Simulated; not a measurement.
# HgSbSe2: one candidate structure, part 3 of 3

Aim: relax HgSbSe2 from this start, layered alpha-NaFeO2 type (R-3m, No. 166), and see where it ends.

DFT PBE, scalar-relativistic, plane waves, PAW. The steps go on from the part before.

## Step 4: Relaxing cell and atoms


The input, input.yaml:

```yaml
crystal:
  lattice:
    - [2.1077235935, 1.2168947841, 6.8371576702]
    - [-2.1077235935, 1.2168947841, 6.8371576702]
    - [0.0, -2.4337895682, 6.8371576702]
  atoms:
    - { symbol: Hg, position: [0.0, 0.0, 0.0] }
    - { symbol: Sb, position: [0.5, 0.5, 0.5] }
    - { symbol: Se, position: [0.2457233762, 0.2457233762, 0.2457233762] }
    - { symbol: Se, position: [0.7542766238, 0.7542766238, 0.7542766238] }
basis:
  ecutwfc: 420
kpoints:
  mp_grid: { grid: [12, 12, 12] }
hamiltonian:
  xc: pbe
scf:
  occupations: { method: gaussian, width: 0.1 }
output:
  forces: true
  stress: true
  eigenvalues: true
relax:
  adjacent_minimum: "off"
  f_tol: 0.01
  max_steps: 80
  cell: { stress_tol: 0.05 }
```

The run is started by

```bash
dft run input.yaml --threads 1 --pin off --max-ram 2560MiB --backend cpu --events-out ev --progress --plain --runs-dir out
```

The program printed:

```text
Warning: RAYON_NUM_THREADS=1 ignored (pool sized by the plan → 1); use --threads N
basis.fft_grid_basis auto: the FFT boxes are laid along the combinations [[1, 0, -1], [0, 1, -1], [0, 0, 1]] of the cell's own vectors, 4.215, 4.215 and 7.257 Å long. The dense box has 30×30×50 points. Along the cell's own vectors, as sized, it would have 50×50×50, 2.78 times as many. Of the 12 symmetry operations that the crystal satisfies within crystal.symmetry.tolerance (time reversal apart; of a slab, those that keep its plane) the dense box along the cell's own vectors carries 12, and the one as laid loses 8 of those. basis.fft_grid_basis: typed keeps the cell's own vectors: state it where this run's energies or levels are differenced outside the engine with another run's, or held beside a run that keeps those vectors.
Engine: dft, aarch64-unknown-linux-gnu
Pseudopotentials: kind: paw
Pseudopotential: Hg, paw, valence charge 20, recommended cutoff 420 eV (normal), Hg.paw
Pseudopotential: Sb, paw, valence charge 15, recommended cutoff 420 eV (normal), Sb.paw
Pseudopotential: Se, paw, valence charge 16, recommended cutoff 420 eV (normal), Se.paw
Functional definition: PBE
  parameter kappa = 0.804
  parameter beta = 0.06672455060314922
  exchange = pbe_x(kappa = kappa, mu = beta*pi^2/3)
  correlation = pbe_c(beta = beta)
Crystal: 4 atoms, lattice volume = 105.219 Å³
Basis set: ecut = 420 eV, 2033 PW (Γ), FFT grids on a1−a3, a2−a3, a3, exchange–correlation on 60×60×100 points (8 copies of the dense FFT grid, shifted against one another)
Bands: 41, of which v1, the nominal top of the filled ones, is band 34 counted from 1 (33 counted from 0)
Symmetry: 12 space group operations
Space group: R-3m (ITA 166), of the structure as read, at distance tolerance 4.7e-5 Å
k-points: 189 of 1728
Non-local potential: Hg, projectors of the file, l = 0: 3, l = 1: 2, l = 2: 2, l = 3: 1
Non-local potential: Sb, projectors of the file, l = 0: 2, l = 1: 2, l = 2: 2, l = 3: 2
Non-local potential: Se, projectors of the file, l = 0: 2, l = 1: 2, l = 2: 3, l = 3: 1
PAW form: soft (Blöchl's): semilocal exchange-correlation on the pseudo side does not see the compensation charge
PAW one-centre angular grid: Hg, 590 points (default); XC on 64 Gauss nodes
PAW one-centre angular grid: Sb, 590 points (default); XC on 64 Gauss nodes
PAW one-centre angular grid: Se, 590 points (default); XC on 64 Gauss nodes
Initial density: superposition of atomic densities (neutral atoms: chi_scale 0, normalization atom), corrected by the library's trained network
Initial wavefunctions: pseudopotential atomic-orbital guess
Functional: x = pbe(κ = 0.804, μ = 0.2195149727645171), c = pbe(β = 0.06672455060314922)
SCF iter   1: F=—  HF=-31236.663840 eV  |F-HF|=—  |Δ(HF+E_count)|=         —  Δρ=1.84e-3  dr2=9.45e-3  ethr=1.77e-3  ⟨swp⟩=8.4  Hψ=31528  notcnv=0
preconditioner: auto → LDOS  [metal: Δε(μ)=0.012 eV  Ē_g=9.907 eV  σ=0.100 eV  W_gap=0.07  n_scr=28 (ndim 8)  ℏωp=19.5 eV  f_vac=0.034  D(μ)=2.43/eV (n_scr^D=16)  β→1.0]
SCF iter   2: F=—  HF=-31236.662378 eV  |F-HF|=—  |Δ(HF+E_count)|=   1.46e-3  Δρ=2.99e-4  dr2=1.35e-4  ethr=1.41e-5  ⟨swp⟩=2.0  Hψ=11914  notcnv=0
SCF iter   3: F=—  HF=-31236.662380 eV  |F-HF|=—  |Δ(HF+E_count)|=   2.49e-6  Δρ=8.14e-5  dr2=1.85e-5  ethr=2.01e-7  ⟨swp⟩=2.2  Hψ=12887  notcnv=0
SCF iter   4: F=—  HF=-31236.662383 eV  |F-HF|=—  |Δ(HF+E_count)|=   2.06e-6  Δρ=3.78e-5  dr2=2.58e-6  ethr=2.77e-8  ⟨swp⟩=2.0  Hψ=12974  notcnv=0
SCF iter   5: F=—  HF=-31236.662381 eV  |F-HF|=—  |Δ(HF+E_count)|=   1.37e-6  Δρ=1.34e-5  dr2=3.31e-7  ethr=3.86e-9  ⟨swp⟩=2.0  Hψ=12950  notcnv=0
SCF iter   6: F=-31236.662381 eV  HF=-31236.662381 eV  |F-HF|=3.32e-8  |Δ(HF+E_count)|=   8.38e-8  Δρ=4.29e-6  dr2=3.36e-8  ethr=1.49e-10  ⟨swp⟩=8.5  Hψ=31619  notcnv=0
SCF 1 converged in 6 iterations: F = -31236.662381 eV  dr2 = 3.36e-8
relax step   1: F+E_penalty+E_count = -31236.66238102 eV  Δ(F+E_penalty+E_count) = +0.000e0 eV  max|allowed force component| = 1.500e-2 eV/Å  Δτ_max = 0.0000 Å  P = +0.201 GPa  Ω = 105.219 Å³  (6 SCF iters, dr2 threshold 1.00e-7 eV, accepted)
Crystal: 4 atoms, lattice volume = 105.832 Å³
Basis set: ecut = 420 eV, 2057 PW (Γ), FFT grids on a1−a3, a2−a3, a3, exchange–correlation on 60×60×100 points (8 copies of the dense FFT grid, shifted against one another)
Initial density: handed on by an earlier stage of this run
Initial wavefunctions: those handed on with the density
iter 1 solved again at ethr=5.06e-7 eV; its pass at ethr=3.10e-3 eV (dr2=3.39e-4 eV) is discarded
SCF iter   1: F=—  HF=-31236.664948 eV  |F-HF|=—  |Δ(HF+E_count)|=         —  Δρ=4.37e-4  dr2=3.57e-4  ethr=5.06e-7  ⟨swp⟩=2.9  Hψ=43076  notcnv=0
preconditioner: auto → LDOS  [metal: Δε(μ)=0.006 eV  Ē_g=9.895 eV  σ=0.100 eV  W_gap=0.03  n_scr=28 (ndim 8)  ℏωp=19.4 eV  f_vac=0.034  D(μ)=2.55/eV (n_scr^D=16)  β→1.0]
SCF iter   2: F=—  HF=-31236.664895 eV  |F-HF|=—  |Δ(HF+E_count)|=   5.38e-5  Δρ=1.72e-4  dr2=3.32e-5  ethr=5.06e-7  ⟨swp⟩=2.0  Hψ=10478  notcnv=0
SCF iter   3: F=—  HF=-31236.664888 eV  |F-HF|=—  |Δ(HF+E_count)|=   6.51e-6  Δρ=6.15e-5  dr2=1.18e-5  ethr=4.95e-8  ⟨swp⟩=2.1  Hψ=12475  notcnv=0
SCF iter   4: F=—  HF=-31236.664886 eV  |F-HF|=—  |Δ(HF+E_count)|=   1.73e-6  Δρ=2.68e-5  dr2=1.96e-6  ethr=1.76e-8  ⟨swp⟩=2.0  Hψ=8509  notcnv=0
SCF iter   5: F=-31236.664886 eV  HF=-31236.664886 eV  |F-HF|=1.33e-7  |Δ(HF+E_count)|=   3.58e-7  Δρ=7.66e-6  dr2=1.46e-7  ethr=5.97e-10  ⟨swp⟩=6.7  Hψ=32942  notcnv=0
SCF 2 converged in 5 iterations: F = -31236.664886 eV  dr2 = 1.46e-7
relax step   2: F+E_penalty+E_count = -31236.66488593 eV  Δ(F+E_penalty+E_count) = -2.505e-3 eV  max|allowed force component| = 2.411e-2 eV/Å  Δτ_max = 0.0038 Å  P = -0.040 GPa  Ω = 105.832 Å³  energy of the carried Pulay correction = -9.792e-5 eV  (5 SCF iters, dr2 threshold 4.00e-7 eV, accepted)
Crystal: 4 atoms, lattice volume = 105.989 Å³
Basis set: ecut = 420 eV, 2045 PW (Γ), FFT grids on a1−a3, a2−a3, a3, exchange–correlation on 60×60×100 points (8 copies of the dense FFT grid, shifted against one another)
iter 1 solved again at ethr=2.11e-6 eV; its pass at ethr=3.10e-3 eV (dr2=1.42e-3 eV) is discarded
SCF iter   1: F=—  HF=-31236.666578 eV  |F-HF|=—  |Δ(HF+E_count)|=         —  Δρ=8.57e-4  dr2=1.44e-3  ethr=2.11e-6  ⟨swp⟩=2.1  Hψ=42766  notcnv=0
preconditioner: auto → LDOS  [metal: Δε(μ)=0.013 eV  Ē_g=9.890 eV  σ=0.100 eV  W_gap=0.07  n_scr=28 (ndim 8)  ℏωp=19.4 eV  f_vac=0.034  D(μ)=2.66/eV (n_scr^D=22)  β→1.0]
SCF iter   2: F=—  HF=-31236.666389 eV  |F-HF|=—  |Δ(HF+E_count)|=   1.90e-4  Δρ=4.71e-4  dr2=2.81e-4  ethr=2.11e-6  ⟨swp⟩=2.0  Hψ=13352  notcnv=0
SCF iter   3: F=—  HF=-31236.666304 eV  |F-HF|=—  |Δ(HF+E_count)|=   8.43e-5  Δρ=1.24e-4  dr2=5.84e-5  ethr=4.20e-7  ⟨swp⟩=2.0  Hψ=13355  notcnv=0
SCF iter   4: F=—  HF=-31236.666301 eV  |F-HF|=—  |Δ(HF+E_count)|=   3.40e-6  Δρ=5.53e-5  dr2=8.31e-6  ethr=8.72e-8  ⟨swp⟩=2.0  Hψ=8488  notcnv=0
SCF iter   5: F=—  HF=-31236.666299 eV  |F-HF|=—  |Δ(HF+E_count)|=   1.68e-6  Δρ=2.09e-5  dr2=5.32e-7  ethr=1.24e-8  ⟨swp⟩=2.0  Hψ=9924  notcnv=0
SCF iter   6: F=-31236.666299 eV  HF=-31236.666299 eV  |F-HF|=3.05e-8  |Δ(HF+E_count)|=   1.55e-7  Δρ=5.64e-6  dr2=4.90e-8  ethr=1.02e-10  ⟨swp⟩=3.2  Hψ=35766  notcnv=0
SCF 3 converged in 6 iterations: F = -31236.666299 eV  dr2 = 4.90e-8
relax step   3: F+E_penalty+E_count = -31236.66629904 eV  Δ(F+E_penalty+E_count) = -1.413e-3 eV  max|allowed force component| = 1.255e-2 eV/Å  Δτ_max = 0.0116 Å  P = +0.040 GPa  Ω = 105.989 Å³  energy of the carried Pulay correction = -1.230e-4 eV  (6 SCF iters, dr2 threshold 6.86e-8 eV, accepted)
Crystal: 4 atoms, lattice volume = 105.994 Å³
iter 1 solved again at ethr=1.16e-7 eV; its pass at ethr=3.10e-3 eV (dr2=7.77e-5 eV) is discarded
SCF iter   1: F=—  HF=-31236.666339 eV  |F-HF|=—  |Δ(HF+E_count)|=         —  Δρ=2.06e-4  dr2=7.66e-5  ethr=1.16e-7  ⟨swp⟩=2.9  Hψ=34958  notcnv=0
preconditioner: auto → LDOS  [metal: Δε(μ)=0.012 eV  Ē_g=9.881 eV  σ=0.100 eV  W_gap=0.07  n_scr=28 (ndim 8)  ℏωp=19.4 eV  f_vac=0.035  D(μ)=2.64/eV (n_scr^D=22)  β→1.0]
SCF iter   2: F=—  HF=-31236.666335 eV  |F-HF|=—  |Δ(HF+E_count)|=   3.75e-6  Δρ=1.41e-4  dr2=3.07e-5  ethr=1.14e-7  ⟨swp⟩=2.0  Hψ=13367  notcnv=0
SCF iter   3: F=—  HF=-31236.666322 eV  |F-HF|=—  |Δ(HF+E_count)|=   1.38e-5  Δρ=2.11e-5  dr2=1.31e-6  ethr=4.58e-8  ⟨swp⟩=2.0  Hψ=13350  notcnv=0
SCF iter   4: F=—  HF=-31236.666322 eV  |F-HF|=—  |Δ(HF+E_count)|=   6.52e-9  Δρ=1.12e-5  dr2=2.41e-7  ethr=1.95e-9  ⟨swp⟩=2.1  Hψ=8997  notcnv=0
SCF iter   5: F=—  HF=-31236.666322 eV  |F-HF|=—  |Δ(HF+E_count)|=   5.86e-8  Δρ=4.20e-6  dr2=2.25e-8  ethr=3.60e-10  ⟨swp⟩=2.0  Hψ=13855  notcnv=0
SCF iter   6: F=-31236.666322 eV  HF=-31236.666322 eV  |F-HF|=7.17e-10  |Δ(HF+E_count)|=   5.69e-9  Δρ=9.93e-7  dr2=1.43e-9  ethr=1.47e-11  ⟨swp⟩=4.1  Hψ=27631  notcnv=0
SCF 4 converged in 6 iterations: F = -31236.666322 eV  dr2 = 1.43e-9
relax step   4: F+E_penalty+E_count = -31236.66632156 eV  Δ(F+E_penalty+E_count) = -2.252e-5 eV  max|allowed force component| = 5.952e-3 eV/Å  Δτ_max = 0.0035 Å  P = +0.002 GPa  Ω = 105.994 Å³  energy of the carried Pulay correction = -1.237e-4 eV  (6 SCF iters, dr2 threshold 9.85e-9 eV, accepted)
Initial wavefunctions: pseudopotential atomic-orbital guess (no wavefunctions were taken with the density)
iter 1 solved again at ethr=4.03e-8 eV; its pass at ethr=3.10e-3 eV (dr2=2.70e-5 eV) is discarded
SCF iter   1: F=—  HF=-31236.663734 eV  |F-HF|=—  |Δ(HF+E_count)|=         —  Δρ=3.80e-4  dr2=3.53e-6  ethr=4.03e-8  ⟨swp⟩=3.9  Hψ=51537  notcnv=0
preconditioner: auto → LDOS  [metal: Δε(μ)=0.012 eV  Ē_g=9.883 eV  σ=0.100 eV  W_gap=0.07  n_scr=28 (ndim 8)  ℏωp=19.4 eV  f_vac=0.034  D(μ)=2.65/eV (n_scr^D=22)  β→1.0]
SCF iter   2: F=—  HF=-31236.666421 eV  |F-HF|=—  |Δ(HF+E_count)|=   2.69e-3  Δρ=9.55e-6  dr2=1.61e-7  ethr=5.27e-9  ⟨swp⟩=2.0  Hψ=10527  notcnv=0
SCF iter   3: F=—  HF=-31236.666421 eV  |F-HF|=—  |Δ(HF+E_count)|=   9.68e-8  Δρ=5.05e-6  dr2=2.47e-8  ethr=2.40e-10  ⟨swp⟩=2.0  Hψ=11117  notcnv=0
SCF iter   4: F=—  HF=-31236.666421 eV  |F-HF|=—  |Δ(HF+E_count)|=   1.01e-8  Δρ=3.38e-6  dr2=1.28e-8  ethr=3.68e-11  ⟨swp⟩=2.0  Hψ=14109  notcnv=0
SCF iter   5: F=—  HF=-31236.666421 eV  |F-HF|=—  |Δ(HF+E_count)|=   3.40e-9  Δρ=2.56e-7  dr2=4.62e-11  ethr=1.91e-11  ⟨swp⟩=2.0  Hψ=13906  notcnv=0
SCF iter   6: F=-31236.666421 eV  HF=-31236.666421 eV  |F-HF|=0.00e0  |Δ(HF+E_count)|=  1.06e-10  Δρ=5.09e-8  dr2=3.21e-12  ethr=1.00e-12  ⟨swp⟩=4.4  Hψ=27550  notcnv=0
SCF 5 converged in 6 iterations: F = -31236.666421 eV  dr2 = 3.21e-12
relax step   5: F+E_penalty+E_count = -31236.66642148 eV  Δ(F+E_penalty+E_count) = -9.992e-5 eV  max|allowed force component| = 5.977e-3 eV/Å  Δτ_max = 0.0000 Å  P = +0.001 GPa  Ω = 105.994 Å³  stress off target by 1.34e-2 GPa  SCF on the basis re-selected at this cell (its energy is not comparable with the rows above)  (6 SCF iters)
basis re-selected at this cell: Δ(F+E_penalty+E_count) = -9.992e-5 eV, ΔP = -0.001 GPa vs the last step (what re-selecting the basis moved, of the pressure what is left beyond the Pulay correction that the steps carried, after the strain that the cell walked since its last selection, with what the two solves' SCF thresholds leave and, on support functions, any second-order correction that the steps lacked; it is no measure of the basis error at this ecutwfc). This SCF's stress stands 1.34e-2 GPa from its target on what of the cell is left free (relax.cell.stress_tol is 5.00e-2 GPa) and its largest allowed force component is 5.98e-3 eV/Å (relax.f_tol is 1.00e-2 eV/Å): within both
SCF converged after 6 iterations
Free energy (F): -31236.666421 eV
Harris-Foulkes:  -31236.666421 eV  (|F-HF|=0.00e0)
Internal energy: -31236.653198 eV  (E = F + TS)
E sigma→0 (E₀):  -31236.659809 eV
Entropy (-TS):   -0.013224 eV (-3.306 meV/atom)
Fermi energy:    9.868669 eV
--- Per-component energies (eV) ---
  E_band       = -1368.385945
  E_kinetic    = 1044.671946
  E_local      = -9128.969468  (includes V_loc(G=0)·N_el)
  E_nonlocal   = -756.029736
  E_hartree    = 4261.448603
  E_xc         = -566.068078
  E_vxc        = -553.110591  (∫ρ·V_xc dr)
  E_paw        = -18342.128465  (= ΣΔE_a)
  E_vpaw       = -497.845135  (= ΣTr[D̂ρ^β])
  E_aug_tail   = -0.000264  (compensation charges beyond the density's cutoff)
  E_ewald      = -7749.577737
  E_smearing   = -0.013224  (= −TS)
  E_closure    = 0.000000  (closes the sum)
  Σ components = -31236.666421   (vs F -31236.666421, Δ=0.00e0)
--- Forces (eV/Å), atoms counted from 1 ---
  atom   1  Hg    -0.00000000     0.00000000    -0.00000000
  atom   2  Sb     0.00000000     0.00000000     0.00000000
  atom   3  Se     0.00000000    -0.00000000    -0.00597745
  atom   4  Se    -0.00000000     0.00000000     0.00597745
  max |Σ_I F_I| component: 2.31e-18 eV/Å
--- Stress (GPa, compression-positive) ---
        0.007484       0.000000       0.000000
        0.000000       0.007484       0.000000
        0.000000       0.000000      -0.013411
  P = ⅓ Tr σ = 0.0005 GPa (0.005 kbar)
--- Band table (eV; the first three rows and the last of 189) ---
  k-point 0: bands = ["-104.4276", "-52.8901", "-52.8865", "-52.8865", "-37.9933", "-37.9932", "-37.9929", "-37.9929", "-37.9928", "-37.9928", "-37.9901", "-37.9901", "-37.9901", "-37.9901", "-19.7240", "-19.7240", "-19.7195", "-19.7147", "-19.7147", "-4.2994", "-3.1210", "1.2143", "3.4128", "3.4128", "3.5682", "3.6651", "3.6651", "5.8981", "7.5490", "7.5490", "7.7005", "8.3496", "8.3496", "9.9491", "11.0716", "11.0716", "11.2286", "15.8452", "16.4061", "16.4061", "16.4827"]
  k-point 1: bands = ["-104.4276", "-52.8901", "-52.8866", "-52.8865", "-37.9933", "-37.9932", "-37.9929", "-37.9929", "-37.9928", "-37.9928", "-37.9901", "-37.9901", "-37.9901", "-37.9901", "-19.7240", "-19.7236", "-19.7192", "-19.7149", "-19.7147", "-4.2473", "-3.1042", "1.2175", "3.4097", "3.4210", "3.5706", "3.6576", "3.6644", "5.5856", "7.4556", "7.6223", "7.6887", "8.1281", "8.2872", "10.1409", "10.5211", "11.2374", "12.1992", "15.3890", "15.9102", "16.2125", "16.3792"]
  k-point 2: bands = ["-104.4276", "-52.8901", "-52.8866", "-52.8866", "-37.9933", "-37.9932", "-37.9929", "-37.9929", "-37.9928", "-37.9928", "-37.9901", "-37.9901", "-37.9901", "-37.9901", "-19.7242", "-19.7225", "-19.7186", "-19.7157", "-19.7148", "-4.0961", "-3.0578", "1.1873", "3.4255", "3.4368", "3.5690", "3.6426", "3.6701", "5.1271", "6.6614", "7.2277", "7.6414", "8.1348", "8.9349", "9.4569", "11.2859", "11.6354", "12.6456", "14.8896", "15.2219", "16.0036", "16.1920"]
  k-point 188: bands = ["-104.4276", "-52.8901", "-52.8865", "-52.8865", "-37.9933", "-37.9933", "-37.9929", "-37.9929", "-37.9928", "-37.9928", "-37.9901", "-37.9901", "-37.9901", "-37.9901", "-19.7240", "-19.7240", "-19.7194", "-19.7147", "-19.7147", "-4.1513", "-3.3810", "1.6684", "3.4134", "3.4134", "3.4333", "3.6644", "3.6644", "5.1576", "7.7611", "7.7611", "7.9997", "7.9997", "8.6625", "9.2900", "11.4824", "11.4824", "12.2175", "14.0788", "15.4222", "15.4222", "16.6275"]
--- Relaxed structure (4 steps of the walk, 4 accepted, 1 SCFs on fresh bases) ---
  F+E_penalty+E_count = -31236.66642148 eV   max|allowed force component| = 5.977e-3 eV/Å   (the final SCF, on the basis selected at the relaxed cell)
  cell:  # Å, volume = 105.9935 Å³
    - [2.0907934693217696, 1.2071201723328349, 6.999491103134423]
    - [-2.0907934693217696, 1.2071201723328349, 6.999491103134423]
    - [6.117083539314793e-33, -2.4142403446656706, 6.999491103134423]
  atoms:
    - { symbol: Hg, position: [5.2858328211007036e-21, 5.2858328211007036e-21, 5.285832821100669e-21] }
    - { symbol: Sb, position: [0.5, 0.5, 0.5000000000000001] }
    - { symbol: Se, position: [0.24514430758760083, 0.24514430758760083, 0.24514430758760083] }
    - { symbol: Se, position: [0.7548556924123992, 0.7548556924123992, 0.7548556924123994] }
```

Wall time 3.9 min (1 thread of Arm Neoverse V1, shared host); peak memory 0.81 GiB.

Relaxation path:

| step | E - E(step 1) (eV/cell) | largest force component (eV/Å) | pressure (GPa) | volume (Å³) |
| --- | --- | --- | --- | --- |
| 1 | 0.0000 | 0.0150 | 0.20 | 105.22 |
| 2 | -0.0025 | 0.0241 | -0.04 | 105.83 |
| 3 | -0.0039 | 0.0126 | 0.04 | 105.99 |
| 4 | -0.0039 | 0.0060 | 0.00 | 105.99 |
| 5 | -0.0040 | 0.0060 | 0.00 | 105.99 |

Step 1 is the start. Step 5 repeats the geometry before it on a plane-wave basis chosen anew for that cell, so its energy need not be comparable with the rows above.

Lengths and angles in the start's conventional setting:

|  | before | after | change |
| --- | --- | --- | --- |
| a (Å) | 4.215 | 4.182 | -0.8 % |
| b (Å) | 4.215 | 4.182 | -0.8 % |
| c (Å) | 20.511 | 20.998 | +2.4 % |
| volume (Å³/atom) | 26.30 | 26.50 | +0.7 % |
| shortest distance (Å) | 2.925 | 2.923 | -0.1 % |
| space group (0.01 Å) | R-3m | R-3m | same |

The run keeps the 12 symmetry operations of the start, so it could not have lowered the symmetry.

## Step 5: Results

What follows sums up all 3 parts. Changes of volume or cell count from the first structure of part 1.

Formation energies count from the elements, computed with the same settings in runs not shown here.

| quantity | value |
| --- | --- |
| cell (conventional) | a = 4.182 Å, b = 4.182 Å, c = 20.998 Å, α = 90.00°, β = 90.00°, γ = 120.00° |
| space group | R-3m (No. 166) |
| volume | 26.50 Å³/atom |
| gap on the mesh | none (metal) |
| formation energy from the elements | -0.143 eV/atom |

The space group stayed R-3m, and from the first guess the volume went from 25.79 to 26.50 Å³/atom. With -0.14 eV/atom it lies under the elements, which doesn't yet make it stable against other compounds of them. Spin-orbit coupling is left out for Hg, Sb. Spin polarisation is off in the runs that give these values; a magnetic solution could lie lower.

